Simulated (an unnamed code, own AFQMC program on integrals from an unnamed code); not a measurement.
# CH3Ge (doublet): AFQMC on the coupled-cluster ladder at distance Ge1–C2 = 2.659 Å, cc-pVDZ, part 2 of 2

unnamed code, Gaussian basis, and an in-house AFQMC program on its integrals; all values are calculated; cc-pVDZ, frozen cores. Earlier steps stand in the parts before.

### Step 12. Phaseless AFQMC, CISD trial on UHF

It reads the integrals that the CCSD(T) run on this determinant wrote.

Launch:

```bash
$ afqmc ham --method phaseless --trial cisd --walkers 60 --populations 1 --least-time 40 --time-step 0.005 --steps-per-block 50 --equilibration-blocks 40 --max-blocks 300 --target-error 0.0008 --factor-cut 1e-05 --start spin_pure --seed 5239 --release-times 0.24,0.51,0.99,1.62,2.4 --release-step 0.03 --release-every 4 --taylor-order 6
```

What it wrote:

```text
orbitals 41  electrons 6 5  factors 318 of 590
reference energy -2114.80791475 Eh
CCSD correlation -0.22973752 Eh in 21 cycles, weight of the determinant in the CISD state 0.7451
energy of the start -2115.004896 Eh
 block  time / (1/Eh)  mean weight  energy / Eh
     1     0.250  1.0006  -2115.016348
     2     0.500  1.0009  -2115.026493
     3     0.750  0.9981  -2115.033993
     4     1.000  1.0002  -2115.038581
     5     1.250  0.9994  -2115.040536
     6     1.500  0.9993  -2115.041377
     7     1.750  0.9980  -2115.043647
     8     2.000  0.9997  -2115.039650
     9     2.250  1.0026  -2115.039003
    10     2.500  1.0006  -2115.040640
    11     2.750  0.9998  -2115.039470
    16     4.000  1.0010  -2115.043105
    21     5.250  0.9992  -2115.045512
    26     6.500  1.0001  -2115.047526
    31     7.750  1.0007  -2115.042445
    36     9.000  1.0003  -2115.057571
    41    10.250  0.9993  -2115.039281
    46    11.500  0.9981  -2115.050531
    51    12.750  1.0008  -2115.052426
    56    14.000  1.0002  -2115.039545
    61    15.250  0.9988  -2115.052118
    66    16.500  0.9981  -2115.045602
    71    17.750  1.0008  -2115.043886
    76    19.000  1.0007  -2115.052957
    81    20.250  1.0009  -2115.043299
    86    21.500  0.9980  -2115.039909
    91    22.750  1.0006  -2115.043492
    96    24.000  0.9991  -2115.047046
   101    25.250  1.0014  -2115.043007
   106    26.500  1.0002  -2115.045784
   111    27.750  0.9998  -2115.055951
   116    29.000  0.9983  -2115.046977
   121    30.250  0.9991  -2115.049707
   126    31.500  0.9973  -2115.042271
   131    32.750  1.0006  -2115.038612
   136    34.000  1.0021  -2115.052680
   141    35.250  0.9988  -2115.048733
   146    36.500  0.9983  -2115.047402
   151    37.750  1.0002  -2115.050623
   156    39.000  1.0003  -2115.033331
   161    40.250  1.0011  -2115.054329
   166    41.500  1.0028  -2115.042495
   171    42.750  1.0014  -2115.056993
   176    44.000  1.0012  -2115.036135
   181    45.250  1.0021  -2115.045610
   186    46.500  0.9996  -2115.044823
   191    47.750  0.9991  -2115.054173
   196    49.000  1.0002  -2115.046340
   201    50.250  1.0006  -2115.062719
   206    51.500  0.9989  -2115.036217
blocks merged  error / Eh  count
     1  0.000482  170
     2  0.000592  85
     4  0.000715  42
     8  0.000653  21
    16  0.000489  10
released: time / (1/Eh)  energy / Eh  error  mean overlap
  0.24  -2115.045982  0.000775  1.0045
  0.51  -2115.046069  0.000858  1.0111
  0.99  -2115.048644  0.000749  0.9961
  1.62  -2115.047714  0.001165  1.0129
  2.40  -2115.046138  0.001309  1.0797
energy -2115.046452 +/- 0.000715 Eh
```

Energy -57553.3459 ± 0.0194 eV. Caveats: constraint bias not in the error.

### Step 13. Phaseless AFQMC, single-determinant trial on UHF

It reads the integrals that the CCSD(T) run on this determinant wrote.

Launch:

```bash
$ afqmc ham --method phaseless --trial hf --walkers 120 --populations 1 --least-time 40 --time-step 0.005 --steps-per-block 20 --equilibration-blocks 160 --max-blocks 600 --target-error 0.0024000000000000002 --factor-cut 1e-05 --start spin_pure --seed 2866 --taylor-order 6
```

What it wrote:

```text
orbitals 41  electrons 6 5  factors 318 of 590
reference energy -2114.80791475 Eh
CCSD correlation -0.22973752 Eh in 21 cycles, weight of the determinant in the CISD state 0.7451
energy of the start -2114.818550 Eh
 block  time / (1/Eh)  mean weight  energy / Eh
     1     0.100  0.9996  -2114.860135
     2     0.200  1.0029  -2114.900692
     3     0.300  0.9989  -2114.911706
     4     0.400  1.0011  -2114.941445
     5     0.500  1.0004  -2114.970556
     6     0.600  1.0024  -2114.982429
     7     0.700  1.0032  -2115.009235
     8     0.800  1.0001  -2115.011643
     9     0.900  1.0017  -2115.012600
    10     1.000  1.0016  -2115.029514
    17     1.700  1.0005  -2115.037301
    33     3.300  0.9981  -2115.074584
    49     4.900  1.0005  -2115.031678
    65     6.500  0.9995  -2115.033527
    81     8.100  1.0000  -2115.053962
    97     9.700  1.0005  -2115.040295
   113    11.300  0.9994  -2115.027523
   129    12.900  0.9984  -2115.068788
   145    14.500  0.9979  -2115.068151
   161    16.100  0.9987  -2115.062816
   177    17.700  0.9986  -2115.046854
   193    19.300  1.0002  -2115.044003
   209    20.900  0.9995  -2115.063694
   225    22.500  1.0011  -2115.073771
   241    24.100  0.9990  -2115.057431
   257    25.700  1.0007  -2115.040343
   273    27.300  1.0022  -2115.044449
   289    28.900  1.0005  -2115.078292
   305    30.500  0.9998  -2115.013518
   321    32.100  1.0000  -2115.063727
   337    33.700  1.0004  -2115.047554
   353    35.300  0.9996  -2115.046464
   369    36.900  1.0008  -2115.035028
   385    38.500  1.0012  -2115.060599
   401    40.100  1.0005  -2115.012160
   417    41.700  1.0033  -2115.047247
   433    43.300  1.0000  -2115.045854
   449    44.900  1.0011  -2115.058964
   465    46.500  0.9999  -2115.064726
   481    48.100  0.9996  -2115.078416
   497    49.700  1.0008  -2115.052560
   513    51.300  0.9993  -2115.075671
   529    52.900  1.0020  -2115.076991
   545    54.500  0.9987  -2115.070104
   561    56.100  0.9984  -2115.060446
   577    57.700  0.9997  -2115.057617
   593    59.300  1.0032  -2115.119215
   609    60.900  0.9994  -2115.053399
   625    62.500  1.0005  -2115.094276
   641    64.100  0.9982  -2115.014299
   657    65.700  1.0000  -2115.023161
blocks merged  error / Eh  count
     1  0.000838  500
     2  0.001135  250
     4  0.001518  125
     8  0.001951  62
    16  0.002333  31
    32  0.003100  15
energy -2115.052535 +/- 0.002333 Eh
```

Hardware: 1 thread of Intel Xeon Platinum 8259CL at 2.50GHz (Skylake/Cascade Lake), shared host.

Energy -57553.5114 ± 0.0635 eV. Caveats: constraint bias not in the error. The error still grows with block length (0.0531 to 0.0843 eV), so the bar may be too small.

### Step 14. AFQMC on the ladder

On the ROHF determinant, counted from CCSD(T) (a yardstick, not exact):

```csv
level,energy (eV),from CCSD(T) (meV),statistical error (meV)
HF,-57546.4535,+6879.0,
MP2,-57551.9481,+1384.3,
CCSD,-57553.1122,+220.2,
CCSD(T),-57553.3324,0.0,
"Phaseless AFQMC, CISD trial, step 0.005, 60 walkers",-57553.3708,-38.4,18.6
"Phaseless AFQMC, single-determinant trial, step 0.005, 120 walkers",-57553.4142,-81.8,64.9
```

On the UHF determinant, counted from CCSD(T) (a yardstick, not exact):

```csv
level,energy (eV),from CCSD(T) (meV),statistical error (meV)
HF,-57546.8550,+6459.3,
MP2,-57551.6406,+1673.7,
CCSD,-57553.1065,+207.8,
CCSD(T),-57553.3143,0.0,
"Phaseless AFQMC, CISD trial, step 0.005, 60 walkers",-57553.3459,-31.6,19.4
"Phaseless AFQMC, single-determinant trial, step 0.005, 120 walkers",-57553.5114,-197.2,63.5
```

The functionals' totals stand on their own zeros and serve differences with other points: PBE -57588.632 eV; r2SCAN -57597.663 eV; PBE0 -57590.101 eV; B3LYP -57600.196 eV; wB97M-V -57594.610 eV; B2PLYP -57585.967 eV.

### Step 15. Outcome

This closing draws on all 2 parts.

| quantity | value |
| --- | --- |
| Phaseless AFQMC, CISD trial on ROHF from CCSD(T) | -38.4 ± 18.6 meV |
| Phaseless AFQMC, single-determinant trial on ROHF from CCSD(T) | -81.8 ± 64.9 meV |
| Phaseless AFQMC, CISD trial on UHF from CCSD(T) | -31.6 ± 19.4 meV |
| Phaseless AFQMC, single-determinant trial on UHF from CCSD(T) | -197.2 ± 63.5 meV |

**Reading.** On ROHF the phaseless walk with the CISD trial lies -38.4 meV from CCSD(T), within three error bars. On UHF the phaseless walk with the CISD trial lies -31.6 meV from CCSD(T), within three error bars. Error bars are statistical and leave out the constraint, the time step and what remains of the start.
